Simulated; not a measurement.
# PS: the cost of one run

Program: an electronic-structure code. Level of theory: DFT PBE, scalar-relativistic, plane waves, PAW. These are calculated values, not measurements.

### Step 1. The system as given

It takes space group Pm-3m (No. 221, cubic). Conventional cell: a = 3.630 Å, b = 3.630 Å, c = 3.630 Å, α = 90.00°, β = 90.00°, γ = 90.00°. Around P (site symmetry m-3m) lie 8 S at 3.14 Å. S (site symmetry m-3m) is surrounded by 8 P at 3.14 Å.

Structure file:

```
CELL_PARAMETERS angstrom
3.62971 0.00000 0.00000
0.00000 3.62971 0.00000
0.00000 0.00000 3.62971
ATOMIC_POSITIONS crystal
P 0.00000 0.00000 0.00000
S 0.50000 0.50000 0.50000
```

This is candidate A: caesium chloride type (Pm-3m, No. 221).

(A quick probe on a coarse mesh, which set the mesh and smearing, is not shown.)

### Step 3. Coarse relaxation (candidate A)

input.yaml reads:

```yaml
crystal:
  lattice:
    - [3.6297110891, 0.0, 0.0]
    - [0.0, 3.6297110891, 0.0]
    - [0.0, 0.0, 3.6297110891]
  atoms:
    - { symbol: P, position: [0.0, 0.0, 0.0] }
    - { symbol: S, position: [0.5, 0.5, 0.5] }
basis:
  ecutwfc: 420
kpoints:
  mp_grid: { grid: [6, 6, 6] }
hamiltonian:
  xc: pbe
scf:
  occupations: { method: gaussian, width: 0.1 }
  lower_state_search: "off"
output:
  forces: true
  stress: true
  eigenvalues: true
relax:
  adjacent_minimum: "off"
  f_tol: 0.04
  max_steps: 70
  cell: { stress_tol: 0.4 }
```

Run with:

```bash
dft run input.yaml --threads 1 --pin off --max-ram 2560MiB --backend cpu --events-out ev --progress --plain --runs-dir out
```

**Question.** How long does this run take on 1 thread of Arm Neoverse V2, shared host, and how much memory does it need?

About 5 s, with a peak of 0.28 GiB.
